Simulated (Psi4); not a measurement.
**CH3ClFIn (SMILES [CH3][In]([F])[Cl]) at MP3/def2-SVP (core potential)**

Aim: the vertical ionisation energy of CH3ClFIn at MP3/def2-SVP (core potential), from 2 runs. 

Program for the calculation: Psi4 1.11.

6 further runs of the same task are left out: 5 that didn't finish, 1 set aside as unsound or not needed. Runs told in other sessions of the task aren't counted.

### 1 The system as given

CH3ClFIn has 7 atoms, charge 0, and is taken as a singlet. As SMILES, `[CH3][In]([F])[Cl]`. The coordinates come from a PBE0-D4/def2-TZVP relaxation.

Bond lengths: C1–In2 2.122 Å, In2–F3 1.947 Å, In2–Cl4 2.316 Å, C1–H5 1.089 Å, C1–H6 1.090 Å, C1–H7 1.088 Å. Angles: C1–In2–F3 121.8°, C1–In2–Cl4 129.4°, F3–In2–Cl4 108.8°, In2–C1–H5 109.1°, In2–C1–H6 108.9°, In2–C1–H7 109.1°, H5–C1–H6 109.2°, H5–C1–H7 110.4°, H6–C1–H7 110.2°.

### 2 A single-point energy at MP3/def2-SVP (core potential)

Contents of ch3clfin.json:

```json
{
  "schema_name": "qcschema_input",
  "schema_version": 1,
  "molecule": {
    "schema_name": "qcschema_molecule",
    "schema_version": 2,
    "symbols": ["C", "In", "F", "Cl", "H", "H", "H"],
    "geometry": [-0.73850497, 1.79788543, 0.80747997, 0.73888291, -1.59889727, -0.72622175, 4.35770844, -2.12688675, -1.13478054, -1.37647651, -5.15649568, -2.14578401, -2.1030762, 2.59459397, -0.51173783, -1.68431289, 1.37137425, 2.5860902, 0.80559025, 3.118804, 1.12476499],
    "molecular_charge": 0,
    "molecular_multiplicity": 1,
    "fix_symmetry": "c1"
  },
  "driver": "energy",
  "model": {
    "method": "mp3",
    "basis": "def2-SVP"
  },
  "keywords": {
    "reference": "rhf",
    "puream": true,
    "e_convergence": 1e-09,
    "d_convergence": 1e-08,
    "scf_type": "pk",
    "num_frozen_docc": 11,
    "mp_type": "conv"
  }
}
```

Run with:

```bash
$ psi4 --qcschema ch3clfin.json -n 1 --memory 2200MB
```

stdout:

```text
[...]
    !!!  WARNING: ECP capability is in beta. Please check occupations closely.  !!!
[...]
  Running in c1 symmetry.
[...]
  Nuclear repulsion =  240.938697026497664
[...]
  Multiplicity = 1
[...]
  Nalpha       = 28
  Nbeta        = 28
[...]
    Number of basis functions: 87
[...]
   @RHF iter   1:  -787.42422280602443   -1.85242e+00   6.54313e-03 DIIS/ADIIS
[...]
   @RHF iter  12:  -787.58533433754405   -2.04636e-12   3.59139e-09 DIIS
[...]
    Orbital Energies [Eh]
    ---------------------
    Doubly Occupied:
       1A   -104.769852     2A    -26.199467     3A    -11.261319
       4A    -10.532099     5A     -8.006518     6A     -8.004345
       7A     -8.004171     8A     -5.426460     9A     -3.688570
      10A     -3.682199    11A     -3.679348    12A     -1.450909
      13A     -1.103228    14A     -1.077695    15A     -1.073617
      16A     -1.070919    17A     -1.067600    18A     -1.021750
      19A     -0.941511    20A     -0.605836    21A     -0.589925
      22A     -0.589050    23A     -0.567452    24A     -0.563784
      25A     -0.505500    26A     -0.453824    27A     -0.450987
      28A     -0.429272
[...]
  @RHF Final Energy:  -787.58533433754405
   => Energetics <=
    Nuclear Repulsion Energy =            240.9386970264976640
    One-Electron Energy =               -1643.4136497049175887
    Two-Electron Energy =                 614.8896183408758134
    Total Energy =                       -787.5853343375440545
[...]
 Multipole Moments:
 ------------------------------------------------------------------------------------
     Multipole            Electronic (a.u.)      Nuclear  (a.u.)        Total (a.u.)
 ------------------------------------------------------------------------------------
 L = 1.  Multiply by 2.5417464519 to convert [e a0] to [Debye]
 Dipole X            :          7.9891422           -8.8707143           -0.8815722
 Dipole Y            :          9.3865387           -8.0893705            1.2971683
 Dipole Z            :          3.6067485           -3.0043028            0.6024457
 Magnitude           :                                                    1.6801059
[...]
	SCS-MP2 Total Energy (a.u.)        :  -788.11975935693829
	SOS-MP2 Total Energy (a.u.)        :  -788.11256062043321
[...]
	SOS-PI-MP2 Total Energy (a.u.)     :  -788.15311648834779
[...]
	MP2 Total Energy (a.u.)            :  -788.13415682994844
[...]
	SCS-MP3 Total Energy (a.u.)        :  -788.12573149464220
[...]
	MP3 Total Energy (a.u.)            :  -788.15804538076429
[...]
```

The result, in JSON:

```text
{
 "driver": "energy",
 "model": {
  "method": "mp3",
  "basis": "def2-SVP"
 },
 "success": true,
 "return_result": -788.1580453807643,
 "properties": {
  "calcinfo_nbasis": 87,
  "calcinfo_nmo": 87,
  "calcinfo_nalpha": 28,
  "calcinfo_nbeta": 28,
  "calcinfo_natom": 7,
  "nuclear_repulsion_energy": 240.93869702649766,
  "return_energy": -788.1580453807643,
  "scf_one_electron_energy": -1643.4136497049176,
  "scf_two_electron_energy": 614.8896183408758,
  "scf_dipole_moment": [-0.8815721736485065, 1.297168280421925, 0.6024456904151836],
  "scf_total_energy": -787.585334337544,
  "scf_iterations": 12,
  "mp2_same_spin_correlation_energy": -0.14326381325887116,
  "mp2_opposite_spin_correlation_energy": -0.4055586791455013,
  "mp2_singles_energy": 0.0,
  "mp2_doubles_energy": -0.5488224924043725,
  "mp2_correlation_energy": -0.5488224924043834,
  "mp2_total_energy": -788.1341568299484
 }
}
```

Wall time 8.4 s (1 thread of AMD EPYC 7R32 (Zen 2), shared host); peak memory 0.52 GiB.

### 3 The doublet cation, same level

Contents of job.dat:

```
memory 2200 mb

molecule {
  1 2
  C     -0.390800     0.951400     0.427300
  In     0.391000    -0.846100    -0.384300
  F      2.306000    -1.125500    -0.600500
  Cl    -0.728400    -2.728700    -1.135500
  H     -1.112900     1.373000    -0.270800
  H     -0.891300     0.725700     1.368500
  H      0.426300     1.650400     0.595200
  units angstrom
  symmetry c1
  no_reorient
  no_com
}

set {
  basis def2-SVP
  reference uhf
  puream true
  e_convergence 1e-09
  d_convergence 1e-08
  scf_type pk
  num_frozen_docc 11
  maxiter 100
  mp_type conv
}

energy_value = energy("mp3")
```

Run with:

```bash
$ psi4 -n 1 job.dat job.out
```

job.out:

```text
[...]
    !!!  WARNING: ECP capability is in beta. Please check occupations closely.  !!!
[...]
  Running in c1 symmetry.
[...]
  Nuclear repulsion =  240.938696889581820
[...]
  Multiplicity = 2
[...]
  Nalpha       = 28
  Nbeta        = 27
[...]
    Number of basis functions: 87
[...]
   @UHF iter   1:  -787.04756192862033   -1.42280e+00   5.74592e-03 ADIIS/DIIS
[...]
   @UHF iter  30:  -787.20167715840853   -1.29603e-11   8.18989e-09 DIIS
[...]
   @S^2 Observed:                7.582718666E-01
[...]
    Orbital Energies [Eh]
    ---------------------
    Alpha Occupied:
       1A   -105.162384     2A    -26.381716     3A    -11.436890
       4A    -10.924326     5A     -8.416124     6A     -8.392669
       7A     -8.390643     8A     -5.641691     9A     -3.900941
      10A     -3.900387    11A     -3.892617    12A     -1.628875
      13A     -1.460877    14A     -1.291325    15A     -1.289112
      16A     -1.285778    17A     -1.281297    18A     -1.274618
      19A     -1.110216    20A     -0.874949    21A     -0.857883
      22A     -0.802262    23A     -0.765374    24A     -0.752127
      25A     -0.745569    26A     -0.738025    27A     -0.736171
      28A     -0.626643
    Alpha Virtual:
[...]
  @UHF Final Energy:  -787.20167715840853
   => Energetics <=
    Nuclear Repulsion Energy =            240.9386968895818200
    One-Electron Energy =               -1629.5080090014484995
    Two-Electron Energy =                 601.3676349534580368
    Total Energy =                       -787.2016771584085291
  UHF NO Occupations:
  HONO-2 :   26  A 1.9989867
  HONO-1 :   27  A 1.9971093
  HONO-0 :   28  A 1.0000000
  LUNO+0 :   29  A 0.0028907
  LUNO+1 :   30  A 0.0010133
[...]
 Multipole Moments:
 ------------------------------------------------------------------------------------
     Multipole            Electronic (a.u.)      Nuclear  (a.u.)        Total (a.u.)
 ------------------------------------------------------------------------------------
 L = 1.  Multiply by 2.5417464519 to convert [e a0] to [Debye]
 Dipole X            :        -25.6183219           23.9229879           -1.6953341
 Dipole Y            :        120.0779138         -122.5071653           -2.4292514
 Dipole Z            :         52.9407534          -53.8980127           -0.9572592
 Magnitude           :                                                    3.1131600
[...]
	SCS-MP2 Total Energy (a.u.)        :  -787.71444993938599
	SOS-MP2 Total Energy (a.u.)        :  -787.70860344465711
[...]
	SOS-PI-MP2 Total Energy (a.u.)     :  -787.74759777436861
[...]
	MP2 Total Energy (a.u.)            :  -787.72614292884373
[...]
	SCS-MP3 Total Energy (a.u.)        :  -787.72096203424962
[...]
	MP3 Total Energy (a.u.)            :  -787.75219130829839
[...]
```

It took 16 s on 1 thread of AMD EPYC 7R32 (Zen 2), shared host; peak memory 0.53 GiB.

### 4 Outcome

At MP3/def2-SVP (core potential), 11 core orbitals frozen:

```
                                                                  quantity          value
                                            singlet CH3ClFIn: total energy  -788.15805 Eh
                     singlet CH3ClFIn: HOMO energy (Hartree–Fock orbitals)      -11.68 eV
                     singlet CH3ClFIn: LUMO energy (Hartree–Fock orbitals)        1.34 eV
                   singlet CH3ClFIn: HOMO–LUMO gap (Hartree–Fock orbitals)       13.02 eV
            singlet CH3ClFIn: correlation energy (11 core orbitals frozen)     -572.7 mEh
                                              doublet cation: total energy  -787.75219 Eh
doublet cation: HOMO energy (Hartree–Fock orbitals) (highest over α and β)      -16.82 eV
 doublet cation: LUMO energy (Hartree–Fock orbitals) (lowest over α and β)       -8.98 eV
              doublet cation: correlation energy (11 core orbitals frozen)     -550.5 mEh
                         doublet cation: ⟨S²⟩ of the reference determinant          0.758
                        vertical ionisation energy (to the doublet cation)      11.044 eV
```

In words: The vertical ionisation energy comes to 11.04 eV (1066 kJ/mol).
